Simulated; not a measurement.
# PdAuC4N4: a trial structure relaxed, part 4 of 4

The task: take a trial cell of PdAuC4N4 to zero force and stress.

DFT PBE, scalar-relativistic, plane waves, PAW.

**6. Variant: xc_grid 3, mp_grid.grid [5, 5, 5], occupations.method cold, occupations.width 0.3**

input.yaml reads:

```yaml
crystal:
  lattice:
    - [6.1453752156, 0.0, 0.0]
    - [0.0, 6.1453752156, 0.0]
    - [0.0, 0.0, 6.1453752156]
  atoms:
    - { symbol: Pd, position: [0.5, 0.5, 0.5], spin: 1.18 }
    - { symbol: C, position: [0.1958753132, 0.1958753132, 0.1958753132] }
    - { symbol: C, position: [0.1958753132, 0.8041246868, 0.8041246868] }
    - { symbol: C, position: [0.8041246868, 0.1958753132, 0.8041246868] }
    - { symbol: C, position: [0.8041246868, 0.8041246868, 0.1958753132] }
    - { symbol: Au, position: [0.0, 0.0, 0.0], spin: 0.21 }
    - { symbol: "N", position: [0.3062077031, 0.3062077031, 0.3062077031] }
    - { symbol: "N", position: [0.3062077031, 0.6937922969, 0.6937922969] }
    - { symbol: "N", position: [0.6937922969, 0.3062077031, 0.6937922969] }
    - { symbol: "N", position: [0.6937922969, 0.6937922969, 0.3062077031] }
basis:
  ecutwfc: 420
  xc_grid: 3
kpoints:
  mp_grid: { grid: [5, 5, 5] }
hamiltonian:
  xc: pbe
scf:
  occupations: { method: cold, width: 0.3 }
output:
  forces: true
  eigenvalues: true
  stress: true
magnetization:
  spin_polarized: true
```

Command:

```sh
dft run input.yaml --threads 1 --pin off --max-ram 2560MiB --backend cpu --events-out ev --progress --plain --runs-dir out
```

Standard output:

```text
Warning: RAYON_NUM_THREADS=1 ignored (pool sized by the plan → 1); use --threads N
Engine: dft, x86_64-unknown-linux-gnu
Pseudopotentials: kind: paw
Pseudopotential: Pd, paw, valence charge 18, recommended cutoff 420 eV (normal), Pd.paw
Pseudopotential: C, paw, valence charge 4, recommended cutoff 420 eV (normal), C.paw
Pseudopotential: Au, paw, valence charge 19, recommended cutoff 420 eV (normal), Au.paw
Pseudopotential: N, paw, valence charge 5, recommended cutoff 420 eV (normal), N.paw
Functional definition: PBE
  parameter kappa = 0.804
  parameter beta = 0.06672455060314922
  exchange = pbe_x(kappa = kappa, mu = beta*pi^2/3)
  correlation = pbe_c(beta = beta)
Crystal: 10 atoms, lattice volume = 232.084 Å³
Basis set: ecut = 420 eV, 4553 PW (Γ), exchange–correlation on 135×135×135 points (27 copies of the dense FFT grid, shifted against one another)
Bands: 48, of which v1, the nominal top of the filled ones, is band 37 counted from 1 (36 counted from 0)
Symmetry: 24 space group operations
Space group: P-43m (ITA 215), of the structure as read, at distance tolerance 6.1e-5 Å
Magnetic group: BNS 215.70 (UNI 1572), of the structure as read, at distance tolerance 6.1e-5 Å
k-points: 10 of 125 (time reversal used)
Non-local potential: Pd, projectors of the file, l = 0: 2, l = 1: 2, l = 2: 2, l = 3: 1
Non-local potential: C, projectors of the file, l = 0: 2, l = 1: 2, l = 2: 1
Non-local potential: Au, projectors of the file, l = 0: 3, l = 1: 2, l = 2: 2, l = 3: 1
Non-local potential: N, projectors of the file, l = 0: 2, l = 1: 2, l = 2: 1
PAW form: soft (Blöchl's): semilocal exchange-correlation on the pseudo side does not see the compensation charge
PAW one-centre angular grid: Pd, 590 points (default); XC on 64 Gauss nodes
PAW one-centre angular grid: C, 110 points (default); XC on 64 Gauss nodes
PAW one-centre angular grid: Au, 590 points (default); XC on 64 Gauss nodes
PAW one-centre angular grid: N, 110 points (default); XC on 64 Gauss nodes
Initial density: superposition of atomic densities (chi_scale 0.1, normalization cell, long waves kept (reshape's long-wave potential 0.21 eV rms))
Starting moments: Σ|m| = 1.39 μB on 2 of 10 sites
Initial wavefunctions: pseudopotential atomic-orbital guess
Functional: x = pbe(κ = 0.804, μ = 0.2195149727645171), c = pbe(β = 0.06672455060314922)
SCF iter   1: F=—  HF=-22668.345718 eV  |F-HF|=—  |Δ(HF+E_count)|=         —  Δρ=8.15e-2 (↑8.00e-2 ↓8.15e-2)  dr2=1.14e2  dr2_m=5.07e-1  M=0.847 μB ∫|m|=0.928 μB  β_m=0.30  ethr=3.10e-3  ⟨swp⟩=5.8  Hψ=3699  notcnv=0
preconditioner: auto → none  [metal: Δε(μ)=0.010 eV  Ē_g=10.891 eV  σ=0.300 eV  W_gap=0.02  n_scr=32 (ndim 8)  ℏωp=18.4 eV  f_vac=0.323  D(μ)=11.75/eV (n_scr^D=92)  sad-step TF]
SCF iter   2: F=—  HF=-22656.928684 eV  |F-HF|=—  |Δ(HF+E_count)|=    1.14e1  S|Δr|=    0.00e0  Δρ=5.72e-2 (↑3.38e-2 ↓5.72e-2)  dr2=2.41e1  dr2_m=7.62e-1  M=2.476 μB ∫|m|=2.476 μB  β_m=0.30  ethr=3.10e-3  ⟨swp⟩=3.0  Hψ=2376  notcnv=0  defer=32
SCF iter   3: F=—  HF=-22660.429052 eV  |F-HF|=—  |Δ(HF+E_count)|=    3.50e0  S|Δr|=    0.00e0  Δρ=6.83e-2 (↑3.29e-2 ↓6.83e-2)  dr2=5.46e1  dr2_m=9.18e-1  M=0.645 μB ∫|m|=0.664 μB  β_m=0.30  ethr=3.10e-3  ⟨swp⟩=3.8  Hψ=2710  notcnv=0  defer=20
SCF iter   4: F=—  HF=-22653.446348 eV  |F-HF|=—  |Δ(HF+E_count)|=    6.98e0  S|Δr|=    0.00e0  Δρ=2.73e-2 (↑1.46e-2 ↓2.73e-2)  dr2=6.85e0  dr2_m=1.97e-1  M=0.864 μB ∫|m|=0.864 μB  β_m=0.30  ethr=3.10e-3  ⟨swp⟩=3.0  Hψ=2117  notcnv=0  defer=30
SCF iter   5: F=—  HF=-22653.536584 eV  |F-HF|=—  |Δ(HF+E_count)|=   9.02e-2  S|Δr|=    0.00e0  Δρ=3.39e-2 (↑1.07e-2 ↓3.39e-2)  dr2=7.13e0  dr2_m=4.42e-1  M=2.080 μB ∫|m|=2.080 μB  β_m=0.30  ethr=3.10e-3  ⟨swp⟩=2.7  Hψ=1801  notcnv=0  defer=30
SCF iter   6: F=—  HF=-22652.994994 eV  |F-HF|=—  |Δ(HF+E_count)|=   5.42e-1  S|Δr|=    0.00e0  Δρ=6.61e-3 (↑2.80e-3 ↓6.61e-3)  dr2=1.64e-1  dr2_m=2.00e-2  M=1.574 μB ∫|m|=1.575 μB  β_m=0.30  ethr=3.10e-3  ⟨swp⟩=2.1  Hψ=1449  notcnv=0  defer=28
SCF iter   7: F=—  HF=-22653.006060 eV  |F-HF|=—  |Δ(HF+E_count)|=   1.11e-2  S|Δr|=    0.00e0  Δρ=1.05e-2 (↑3.77e-3 ↓1.05e-2)  dr2=4.89e-1  dr2_m=7.35e-2  M=1.895 μB ∫|m|=1.895 μB  β_m=0.30  ethr=2.24e-4  ⟨swp⟩=2.1  Hψ=1504  notcnv=0  defer=28
SCF iter   8: F=—  HF=-22653.029277 eV  |F-HF|=—  |Δ(HF+E_count)|=   2.32e-2  S|Δr|=    0.00e0  Δρ=1.07e-2 (↑4.06e-3 ↓1.07e-2)  dr2=1.05e0  dr2_m=3.65e-2  M=1.394 μB ∫|m|=1.395 μB  β_m=0.30  ethr=2.24e-4  ⟨swp⟩=2.4  Hψ=1583  notcnv=0  defer=28
SCF iter   9: F=—  HF=-22652.984698 eV  |F-HF|=—  |Δ(HF+E_count)|=   4.46e-2  S|Δr|=    0.00e0  Δρ=5.82e-3 (↑2.11e-3 ↓5.82e-3)  dr2=1.12e-1  dr2_m=2.98e-2  M=1.807 μB ∫|m|=1.807 μB  β_m=0.30  ethr=2.24e-4  ⟨swp⟩=2.0  Hψ=1119  notcnv=0  defer=28
Mixer restart at iter 9: flushing history
spin-set hold released at iteration 9 (site moments contracting): the magnetisation degrees of freedom join the quasi-Newton model from the next iteration; the mixer history was flushed
SCF iter  10: F=—  HF=-22653.104746 eV  |F-HF|=—  |Δ(HF+E_count)|=   1.20e-1  S|Δr|=    0.00e0  Δρ=1.72e-2 (↑6.14e-3 ↓1.72e-2)  dr2=2.98e0  dr2_m=8.90e-2  M=1.231 μB ∫|m|=1.233 μB  β_m=0.12  ethr=1.53e-4  ⟨swp⟩=2.5  Hψ=1607  notcnv=0  defer=28  recentre
SCF iter  11: F=—  HF=-22652.983141 eV  |F-HF|=—  |Δ(HF+E_count)|=   1.22e-1  S|Δr|=    0.00e0  Δρ=4.50e-3 (↑1.91e-3 ↓4.50e-3)  dr2=5.47e-2  dr2_m=2.02e-2  M=1.792 μB ∫|m|=1.792 μB  β_m=0.04  ethr=1.53e-4  ⟨swp⟩=2.0  Hψ=1321  notcnv=0  defer=28
SCF iter  12: F=—  HF=-22652.981645 eV  |F-HF|=—  |Δ(HF+E_count)|=   1.50e-3  S|Δr|=    0.00e0  Δρ=2.31e-3 (↑1.84e-3 ↓2.31e-3)  dr2=1.84e-3  dr2_m=8.89e-3  M=1.736 μB ∫|m|=1.736 μB  β_m=0.04  ethr=7.50e-5  ⟨swp⟩=1.0  Hψ=1046  notcnv=0  defer=28
SCF iter  13: F=—  HF=-22652.984288 eV  |F-HF|=—  |Δ(HF+E_count)|=   2.64e-3  S|Δr|=    0.00e0  Δρ=1.66e-3 (↑1.66e-3 ↓9.94e-4)  dr2=7.46e-3  dr2_m=3.32e-3  M=1.732 μB ∫|m|=1.733 μB  β_m=0.03  ethr=2.51e-6  ⟨swp⟩=2.1  Hψ=1410  notcnv=0  defer=28
SCF iter  14: F=—  HF=-22652.986183 eV  |F-HF|=—  |Δ(HF+E_count)|=   1.89e-3  S|Δr|=    0.00e0  Δρ=1.34e-3 (↑1.34e-3 ↓7.22e-4)  dr2=6.35e-3  dr2_m=1.92e-3  M=1.772 μB ∫|m|=1.774 μB  β_m=0.10  ethr=2.51e-6  ⟨swp⟩=1.7  Hψ=1209  notcnv=0  defer=28
SCF iter  15: F=—  HF=-22652.988925 eV  |F-HF|=—  |Δ(HF+E_count)|=   2.74e-3  S|Δr|=    0.00e0  Δρ=5.53e-4 (↑5.53e-4 ↓5.44e-4)  dr2=1.43e-3  dr2_m=5.23e-4  M=1.894 μB ∫|m|=1.896 μB  β_m=0.55  ethr=2.51e-6  ⟨swp⟩=2.0  Hψ=1657  notcnv=0  defer=28
SCF iter  16: F=—  HF=-22652.989140 eV  |F-HF|=—  |Δ(HF+E_count)|=   2.15e-4  S|Δr|=    0.00e0  Δρ=3.98e-4 (↑3.45e-4 ↓3.98e-4)  dr2=5.16e-5  dr2_m=2.84e-4  M=1.930 μB ∫|m|=1.932 μB  β_m=0.78  ethr=1.96e-6  ⟨swp⟩=1.0  Hψ=932  notcnv=0  defer=28
SCF iter  17: F=—  HF=-22652.989272 eV  |F-HF|=—  |Δ(HF+E_count)|=   1.32e-4  S|Δr|=    0.00e0  Δρ=1.94e-4 (↑1.77e-4 ↓1.94e-4)  dr2=5.71e-4  dr2_m=6.09e-6  M=1.952 μB ∫|m|=1.953 μB  β_m=0.78  ethr=7.06e-8  ⟨swp⟩=3.0  Hψ=1957  notcnv=0  defer=28
SCF iter  18: F=—  HF=-22652.989195 eV  |F-HF|=—  |Δ(HF+E_count)|=   7.68e-5  S|Δr|=    0.00e0  Δρ=4.88e-5 (↑2.07e-5 ↓4.88e-5)  dr2=8.55e-6  dr2_m=1.84e-6  M=1.960 μB ∫|m|=1.962 μB  β_m=0.80  ethr=7.06e-8  ⟨swp⟩=2.0  Hψ=1640  notcnv=0  defer=28
SCF iter  19: F=—  HF=-22652.989115 eV  |F-HF|=—  |Δ(HF+E_count)|=   8.03e-5  S|Δr|=    0.00e0  Δρ=1.64e-5 (↑1.64e-5 ↓1.20e-5)  dr2=7.43e-7  dr2_m=3.22e-7  M=1.962 μB ∫|m|=1.964 μB  β_m=0.82  ethr=1.17e-8  ⟨swp⟩=2.5  Hψ=1436  notcnv=0  defer=28
SCF iter  20: F=—  HF=-22652.989115 eV  |F-HF|=—  |Δ(HF+E_count)|=   1.88e-7  S|Δr|=    0.00e0  Δρ=1.17e-5 (↑4.80e-6 ↓1.17e-5)  dr2=5.21e-7  dr2_m=7.95e-8  M=1.963 μB ∫|m|=1.965 μB  β_m=0.72  ethr=1.02e-9  ⟨swp⟩=2.0  Hψ=1665  notcnv=0  defer=28
SCF iter  21: F=—  HF=-22652.989115 eV  |F-HF|=—  |Δ(HF+E_count)|=   2.56e-8  S|Δr|=    0.00e0  Δρ=2.26e-6 (↑2.20e-6 ↓2.26e-6)  dr2=2.75e-8  dr2_m=5.24e-9  M=1.964 μB ∫|m|=1.965 μB  β_m=0.69  ethr=1.37e-10  ⟨swp⟩=11.6  Hψ=4228  notcnv=0
SCF iter  22: F=-22652.989115 eV  HF=-22652.989115 eV  |F-HF|=2.51e-9  |Δ(HF+E_count)|=   2.05e-9  S|Δr|=    0.00e0  Δρ=1.10e-6 (↑7.95e-7 ↓1.10e-6)  dr2=3.93e-9  dr2_m=1.23e-9  M=1.964 μB ∫|m|=1.965 μB  ethr=3.76e-11  ⟨swp⟩=4.0  Hψ=2833  notcnv=0
SCF 1 converged in 22 iterations: F = -22652.989115 eV  dr2 = 3.93e-9
this state was not tested for a lower state beside it, because cold or Methfessel-Paxton smearing, or corrected tetrahedra, fill the levels in a way that the test cannot read (fill_not_monotonic; see scf.lower_state_search)
SCF converged after 22 iterations
Magnetization: 1.9635 μB (37.4818 up, 35.5182 down)
Absolute magnetization: 1.9651 μB (∫|ρ↑−ρ↓|, with the PAW one-centre terms)
Spin contamination: 0.0550 ħ² per cell (⟨S²⟩ above its minimum at these occupations)
Per-site moments (μB) at R_I (Å): [(0.9186103381085349, 0.8508823105880056), (0.0204831086304103, 0.4844355547282268), (0.020483108630410356, 0.48443555472822736), (0.020483108630410335, 0.48443555472822736), (0.02048310863041033, 0.48443555472822736), (0.0805288197364581, 0.8600281938387265), (0.046041145599048955, 0.4844355547282268), (0.04604114559904899, 0.48443555472822736), (0.04604114559904902, 0.48443555472822736), (0.04604114559904899, 0.48443555472822736)]
Free energy (F): -22652.989115 eV
Harris-Foulkes:  -22652.989115 eV  (|F-HF|=2.51e-9)
Internal energy: -22653.000064 eV  (E = F + TS)
E sigma→0 (E₀):  -22652.992765 eV
Entropy (-TS):   0.010949 eV (1.095 meV/atom)
Fermi energy:    0.522934 eV
--- Per-component energies (eV) ---
  E_band       = -1300.660869
  E_kinetic    = 1953.831148
  E_local      = -10280.236232  (includes V_loc(G=0)·N_el)
  E_nonlocal   = 592.326052
  E_hartree    = 4111.501738
  E_xc         = -809.614332
  E_vxc        = -1003.020222  (∫ρ·V_xc dr)
  E_paw        = -14358.763928  (= ΣΔE_a)
  E_vpaw       = -786.569565  (= ΣTr[D̂ρ^β])
  E_aug_tail   = 0.001956  (compensation charges beyond the density's cutoff)
  E_ewald      = -3862.046467
  E_smearing   = 0.010949  (= −TS)
  E_closure    = -0.000000  (closes the sum)
  Σ components = -22652.989115   (vs F -22652.989115, Δ=0.00e0)
--- Forces (eV/Å), atoms counted from 1 ---
  atom   1  Pd    -0.00000000    -0.00000000     0.00000000
  atom   2  C     -0.06693299    -0.06693299    -0.06693299
  atom   3  C     -0.06693299     0.06693299     0.06693299
  atom   4  C      0.06693299    -0.06693299     0.06693299
  atom   5  C      0.06693299     0.06693299    -0.06693299
  atom   6  Au    -0.00000000     0.00000000     0.00000000
  atom   7  N      0.07051381     0.07051381     0.07051381
  atom   8  N      0.07051381    -0.07051381    -0.07051381
  atom   9  N     -0.07051381     0.07051381    -0.07051381
  atom  10  N     -0.07051381    -0.07051381     0.07051381
  max |Σ_I F_I| component: 1.67e-16 eV/Å
--- Stress (GPa, compression-positive) ---
       -0.066065       0.000000       0.000000
        0.000000      -0.066065      -0.000000
        0.000000      -0.000000      -0.066065
  P = ⅓ Tr σ = -0.0661 GPa (-0.661 kbar)
--- Band table (eV; the first three rows and the last of 20) ---
  k-point 0 ↑: bands = ["-104.7261", "-84.5980", "-56.1369", "-56.1369", "-56.1369", "-50.3074", "-50.3074", "-50.3074", "-16.5345", "-16.4524", "-16.4524", "-16.4524", "-7.2239", "-6.7194", "-6.7194", "-6.7194", "-5.2651", "-5.0885", "-5.0885", "-5.0885", "-3.9450", "-3.9450", "-2.8671", "-2.8671", "-2.8671", "-2.7673", "-2.7673", "-2.3879", "-2.3879", "-2.3879", "-0.9264", "-0.9264", "-0.3564", "-0.3564", "-0.3564", "-0.0978", "-0.0978", "-0.0978", "5.5249", "5.5249", "5.5249", "6.0966", "6.1689", "6.1689", "6.2121", "6.2121", "6.2121", "8.1810"]
  k-point 1 ↑: bands = ["-104.7261", "-84.5980", "-56.1369", "-56.1369", "-56.1369", "-50.3074", "-50.3074", "-50.3074", "-16.5278", "-16.4590", "-16.4524", "-16.4524", "-7.1939", "-6.7628", "-6.7182", "-6.7182", "-5.2589", "-5.0962", "-5.0962", "-5.0794", "-3.8908", "-3.8881", "-3.1252", "-3.0258", "-2.8187", "-2.8187", "-2.5093", "-2.4220", "-2.4220", "-2.1249", "-1.1313", "-0.9895", "-0.6134", "-0.6134", "-0.3087", "0.0010", "0.1980", "0.1980", "5.4867", "5.4867", "5.5688", "6.1114", "6.1212", "6.1502", "6.1502", "6.2540", "6.3198", "8.2271"]
  k-point 2 ↑: bands = ["-104.7261", "-84.5980", "-56.1369", "-56.1369", "-56.1369", "-50.3074", "-50.3074", "-50.3073", "-16.5127", "-16.4741", "-16.4524", "-16.4524", "-7.1284", "-6.8491", "-6.7162", "-6.7162", "-5.2502", "-5.1084", "-5.1084", "-5.0639", "-3.7570", "-3.7415", "-3.3868", "-3.3403", "-2.7097", "-2.7097", "-2.5073", "-2.5073", "-2.2443", "-1.8203", "-1.4530", "-1.1292", "-0.8196", "-0.8196", "-0.2383", "0.1065", "0.4704", "0.4704", "5.4061", "5.4061", "5.6960", "5.9705", "6.0694", "6.0694", "6.0798", "6.2863", "6.9211", "7.8176"]
  k-point 9 ↓: bands = ["-104.6691", "-83.7313", "-56.0702", "-56.0702", "-56.0702", "-49.4183", "-49.4183", "-49.4183", "-16.3644", "-16.3273", "-16.3234", "-16.3234", "-7.0680", "-6.5077", "-6.4655", "-6.4655", "-4.9675", "-4.8658", "-4.8546", "-4.8546", "-3.6358", "-3.6358", "-3.0824", "-3.0824", "-2.9977", "-2.5820", "-2.5820", "-2.2033", "-2.0940", "-2.0940", "-0.6286", "-0.6286", "-0.1331", "0.0286", "0.0286", "0.5719", "0.5719", "0.6577", "5.7600", "5.8761", "5.8761", "6.1742", "6.1742", "6.2509", "6.3501", "6.3501", "7.5767", "8.2088"]
```

It took 27 s on 1 thread of Intel Xeon Platinum 8488C (Sapphire Rapids), shared host; peak memory 0.64 GiB.

```csv
run,ending,energy change,pressure (GPa),gap (eV),abs. moment (μB),force (eV/Å),cycles,time
step 5,converged,0,0.0,0.00,2.71,0.01,-,2 min
variant,converged,+0.5 meV/atom (σ→0),-0.1,0.00,1.97,0.12,22,27 s
```

Changing the numerical grids, k-point mesh and smearing moves the energy by +0.5 meV/atom (σ→0 values), and the absolute moment goes from 2.71 to 1.97 μB and the largest force goes from 0.01 to 0.12 eV/Å. More than one kind of setting changed, and this run alone doesn't tell their shares apart.

**7. Outcome**

This closing draws on all 4 parts. Changes of volume or cell count from the first structure of part 1.

```
                                                              quantity                                                                      value
                                symmetry at the end (tolerance 0.05 Å)                                                space group P-43m (No. 215)
                                                     conventional cell  a = 6.145 Å, b = 6.145 Å, c = 6.145 Å, α = 90.00°, β = 90.00°, γ = 90.00°
                                                                volume                                                              23.21 Å³/atom
energy over the elements (uncorrected; H, N, O, F and Cl as molecules)                                                              +0.90 eV/atom
                                                       gap on the mesh                                                               none (metal)
                                                          total moment                                                               2.71 μB/cell
```

What this shows: The space group P-43m (No. 215) is kept, and the volume per atom grows by 12.5 % from the first guess. The formation energy is positive, so the separate elements lie lower. No finished test with a distortion of lower symmetry is shown, so the end may be a saddle point. The runs treat Au without spin-orbit coupling. Other magnetic orders were not searched.
